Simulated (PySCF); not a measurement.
# C₆H₄FNO₂: NMR shifts in gas and solvents, part 2 of 2

PySCF 2.14.0. Atoms count from 0. The steps go on from the part before.

### Step 7. Nuclear shieldings: WP04/pcSseg-2 in chloroform

What the job is given:

```
{"job": {"kind": "nmr", "xc": "WP04", "basis": "pcSseg-2", "pop": false, "solvent": "chloroform"}, "charge": 0, "multiplicity": 1}
O      2.690402     1.465582     0.166423
N      2.295007     0.320932     0.181967
O      2.998738    -0.659250     0.284134
C      0.846354     0.103954     0.067361
C      0.359265    -1.190052     0.082699
C     -1.009191    -1.377401    -0.027000
C     -1.864215    -0.292479    -0.148305
C     -1.328815     0.983161    -0.157901
F     -2.149998     2.027531    -0.273575
C      0.026908     1.212215    -0.051774
H      1.046657    -2.018226     0.178752
H     -1.416221    -2.380787    -0.017874
H     -2.935887    -0.419941    -0.235379
H      0.437440     2.211896    -0.060865
```

With the program's defaults for keys left out, this is: GIAO WP04/pcSseg-2 NMR shielding, non-relativistic, IEF-PCM chloroform.

Standard output:

```text
coarse grid: 13320 points
cycle   1  E = -546.9780287933  dE =  2.176e+00  |g| = 1.589e+00  |ddm| = 3.515e+00
cycle   2  E = -545.9278060936  dE =  1.050e+00  |g| = 2.971e+00  |ddm| = 2.914e+00
cycle   3  E = -547.3685962321  dE = -1.441e+00  |g| = 2.902e-01  |ddm| = 2.123e+00
cycle   4  E = -547.3806284551  dE = -1.203e-02  |g| = 1.798e-01  |ddm| = 3.532e-01
cycle   5  E = -547.3875303710  dE = -6.902e-03  |g| = 6.452e-02  |ddm| = 1.485e-01
cycle   6  E = -547.3884519773  dE = -9.216e-04  |g| = 1.944e-02  |ddm| = 5.159e-02
cycle   7  E = -547.3885016595  dE = -4.968e-05  |g| = 1.104e-02  |ddm| = 1.502e-02
cycle   8  E = -547.3885240726  dE = -2.241e-05  |g| = 2.247e-03  |ddm| = 6.642e-03
cycle   9  E = -547.3885251532  dE = -1.081e-06  |g| = 6.512e-04  |ddm| = 1.921e-03
final grid: 133752 points
cycle  10  E = -547.3937879283  dE = -1.910e-04  |g| = 9.537e-03  |ddm| = 1.152e-01
cycle  11  E = -547.3937517777  dE =  3.615e-05  |g| = 1.695e-02  |ddm| = 1.826e-02
cycle  12  E = -547.3938057269  dE = -5.395e-05  |g| = 2.586e-03  |ddm| = 1.089e-02
cycle  13  E = -547.3938065995  dE = -8.726e-07  |g| = 1.471e-03  |ddm| = 2.318e-03
cycle  14  E = -547.3938069218  dE = -3.223e-07  |g| = 7.129e-04  |ddm| = 1.092e-03
cycle  15  E = -547.3938070086  dE = -8.673e-08  |g| = 2.380e-04  |ddm| = 4.650e-04
cycle  16  E = -547.3938070192  dE = -1.065e-08  |g| = 4.039e-05  |ddm| = 1.608e-04
cycle  17  E = -547.3938070195  dE = -2.779e-10  |g| = 1.604e-05  |ddm| = 3.491e-05
converged SCF energy = -547.3938070195

GIAO shielding tensors (ppm)
atom      isotropic    diamagn.    paramagn.     s11        s22        s33       span
  0 O     -299.623     394.821    -694.444   -643.044   -433.932    178.106    821.150
  1 N     -158.044     306.844    -464.888   -291.854   -211.428     29.151    321.005
  2 O     -300.762     394.641    -695.404   -645.216   -435.616    178.545    823.761
  3 C       11.247     262.040    -250.793    -60.393      7.609     86.524    146.917
  4 C       43.485     257.481    -213.996    -50.251     12.427    168.277    218.528
  5 C       33.916     253.774    -219.859    -73.032     10.719    164.060    237.092
  6 C       40.110     255.078    -214.968    -52.676     16.608    156.399    209.075
  7 C       -2.235     255.532    -257.768    -85.139     12.308     66.126    151.265
  8 F      295.154     472.238    -177.085    216.137    305.353    363.971    147.834
  9 C       52.251     256.940    -204.689    -21.106     18.907    158.952    180.058
 10 H       23.434      31.277      -7.842     19.769     23.528     27.005      7.236
 11 H       24.134      29.588      -5.453     20.722     24.291     27.389      6.667
 12 H       24.165      29.021      -4.856     21.124     23.558     27.813      6.689
 13 H       23.559      30.761      -7.202     19.689     23.419     27.569      7.880
```

Run time: 97 s. Hardware: 2 threads of Intel Xeon at 2.70GHz, shared host; peak memory 2.9 GiB.

Key values: δ C7 177.3, C3 163.9, C5 141.2, C6 135.0, H10 8.43, H13 8.31 ppm.

### Step 8. NMR shieldings: wB97X-D/pcSseg-2 in chloroform

Same as in step 7 but for these lines:

```diff
@@ -1,2 +1,2 @@
-{"job": {"kind": "nmr", "xc": "WP04", "basis": "pcSseg-2", "pop": false, "solvent": "chloroform"}, "charge": 0, "multiplicity": 1}
+{"job": {"kind": "nmr", "xc": "wB97X-D", "basis": "pcSseg-2", "pop": false, "solvent": "chloroform"}, "charge": 0, "multiplicity": 1}
 O      2.690402     1.465582     0.166423
```

Level: GIAO wB97X-D/pcSseg-2 NMR shielding, non-relativistic, IEF-PCM chloroform.

Standard output:

```text
coarse grid: 13320 points
cycle   1  E = -535.7193635323  dE =  2.657e+00  |g| = 1.312e+00  |ddm| = 3.249e+00
cycle   2  E = -535.4792983681  dE =  2.401e-01  |g| = 1.883e+00  |ddm| = 1.851e+00
cycle   3  E = -536.0247139544  dE = -5.454e-01  |g| = 8.777e-02  |ddm| = 1.093e+00
cycle   4  E = -536.0257121582  dE = -9.982e-04  |g| = 5.929e-02  |ddm| = 1.058e-01
cycle   5  E = -536.0264206274  dE = -7.085e-04  |g| = 1.412e-02  |ddm| = 4.814e-02
cycle   6  E = -536.0264681687  dE = -4.754e-05  |g| = 4.819e-03  |ddm| = 1.574e-02
cycle   7  E = -536.0264743912  dE = -6.223e-06  |g| = 2.384e-03  |ddm| = 6.410e-03
final grid: 133752 points
cycle   8  E = -536.0221824199  dE = -2.682e-04  |g| = 1.032e-02  |ddm| = 9.979e-02
cycle   9  E = -536.0221787889  dE =  3.631e-06  |g| = 1.205e-02  |ddm| = 1.683e-02
cycle  10  E = -536.0221997397  dE = -2.095e-05  |g| = 1.405e-03  |ddm| = 7.400e-03
cycle  11  E = -536.0221999213  dE = -1.816e-07  |g| = 1.078e-03  |ddm| = 1.523e-03
cycle  12  E = -536.0222001259  dE = -2.047e-07  |g| = 2.258e-04  |ddm| = 7.310e-04
cycle  13  E = -536.0222001377  dE = -1.177e-08  |g| = 6.244e-05  |ddm| = 2.528e-04
cycle  14  E = -536.0222001400  dE = -2.255e-09  |g| = 3.986e-05  |ddm| = 1.123e-04
cycle  15  E = -536.0222001406  dE = -6.748e-10  |g| = 1.077e-05  |ddm| = 6.123e-05
converged SCF energy = -536.0222001406

GIAO shielding tensors (ppm)
atom      isotropic    diamagn.    paramagn.     s11        s22        s33       span
  0 O     -280.676     394.418    -675.094   -615.730   -422.594    196.296    812.026
  1 N     -150.329     306.353    -456.682   -294.112   -207.625     50.750    344.862
  2 O     -282.124     394.250    -676.373   -619.121   -424.323    197.073    816.195
  3 C       24.958     259.173    -234.215    -55.641     31.204     99.312    154.953
  4 C       55.090     254.559    -199.469    -41.031     24.922    181.379    222.410
  5 C       43.610     251.546    -207.936    -66.084     19.231    177.683    243.767
  6 C       51.537     254.180    -202.643    -43.265     29.483    168.392    211.657
  7 C        9.218     252.499    -243.280    -79.865     26.778     80.743    160.608
  8 F      298.814     469.504    -170.689    221.251    302.683    372.509    151.258
  9 C       63.548     254.776    -191.228    -11.805     31.773    170.676    182.481
 10 H       22.900      31.454      -8.554     19.108     23.100     26.493      7.385
 11 H       23.550      30.264      -6.714     20.024     23.833     26.795      6.771
 12 H       23.644      29.669      -6.025     20.565     23.151     27.216      6.651
 13 H       23.023      30.865      -7.842     19.062     22.980     27.025      7.963
```

Run time: 2 min. Hardware: 2 threads of Intel Xeon at 2.70GHz, shared host; peak memory 2.8 GiB.

In short: δ C7 177.9, C3 162.1, C5 143.5, C6 135.6, H10 8.71, H13 8.59 ppm.

### Step 9. Side by side: NMR shifts

Shifts (ppm) of some atoms, chosen among heavy atoms and hydrogens apart, means over like atoms, with basis size and wall time (the measured row can stand on another reference than the computed rows):

| run | C5 | C6 | H11 | H12 | O0 | N1 | F8 | functions | time |
| --- | --- | --- | --- | --- | --- | --- | --- | --- | --- |
| PBE0/pcSseg-2 | 139.8 | 131.0 | 7.79 | 7.66 | 620.1 | 401.9 | -112.2 | 416 | 1.8 min |
| KT3/pcSseg-2 | 127.7 | 119.3 | 7.49 | 7.34 | 571.9 | 366.4 | -126.0 | 416 | 1.9 min |
| wB97X-D/pcSseg-2 | 141.5 | 132.6 | 7.82 | 7.68 | 627.1 | 408.4 | -108.9 | 416 | 2.3 min |
| B97-2/pcSseg-2 | 136.7 | 128.2 | 7.72 | 7.59 | 609.8 | 393.7 | -111.8 | 416 | 99 s |
| WP04/pcSseg-2 in chloroform | 141.2 | 135.0 | 7.73 | 7.70 | 623.6 | 408.1 | -116.2 | 416 | 97 s |
| wB97X-D/pcSseg-2 in chloroform | 143.5 | 135.6 | 8.06 | 7.97 | 616.5 | 414.9 | -111.6 | 416 | 2 min |
| measured | – | – | – | – | – | – | -109.6 | – | – |

Measured: G. Saielli, R. Bini, A. Bagno, Computational 19F NMR. 2. Organic compounds, RSC Adv. 2014, ESI (exp. from Berger-Braun-Kalinowski 1994 and Everett 1995).

### Step 10. Summary of results

What follows sums up all 2 parts.

```
                                                               quantity                                         value
                                                            point group                                            Cs
                                   rotational constants (main isotopes)                          2.75, 0.98, 0.72 GHz
                                 13C shifts against TMS (PBE0/pcSseg-2)  175.8, 159.4, 139.8, 131.0, 128.8, 121.0 ppm
                                  1H shifts against TMS (PBE0/pcSseg-2)                    8.59, 8.49, 7.79, 7.66 ppm
17O shifts against H2O (PBE0/pcSseg-2, means over atoms taken as alike)                                     620.1 ppm
                                 15N shifts against NH3 (PBE0/pcSseg-2)                                     401.9 ppm
                               19F shifts against CFCl3 (PBE0/pcSseg-2)                                    -112.2 ppm
                               measured, and computed on the same scale    C7 δ 162.6, 175.8; F8 δ -109.6, -112.2 ppm
                       range of the shift of O0 (wB97X-D/pcSseg-2 runs)                            616.5 to 627.1 ppm
```

Relaxing lowered the energy by 0.154 eV in 13 steps; the close pair that moved most is N1–C3, from 1.408 to 1.469 Å. At PBE0/pcSseg-2: The largest span, 839 ppm, is at O0, O2, where the paramagnetic term is -686 ppm. The one measured 13C shift is missed by +13.3 ppm (computed less measured, unscaled). The one measured 19F shift is missed by -2.6 ppm (computed less measured, unscaled). Vibration, temperature and solvent are missing from the calculation, and it holds one conformer, so part of the miss against the measured shifts is not the functional's. NICS(1)zz of -27 ppm above the planar ring from C3 marks a diatropic (aromatic) ring current. At one level, wB97X-D/pcSseg-2: In ppm, O0 (with its like atoms) moves most: its shift spreads over 10.6 ppm, from 616.5 (wB97X-D/pcSseg-2 in chloroform) to 627.1 (wB97X-D/pcSseg-2).
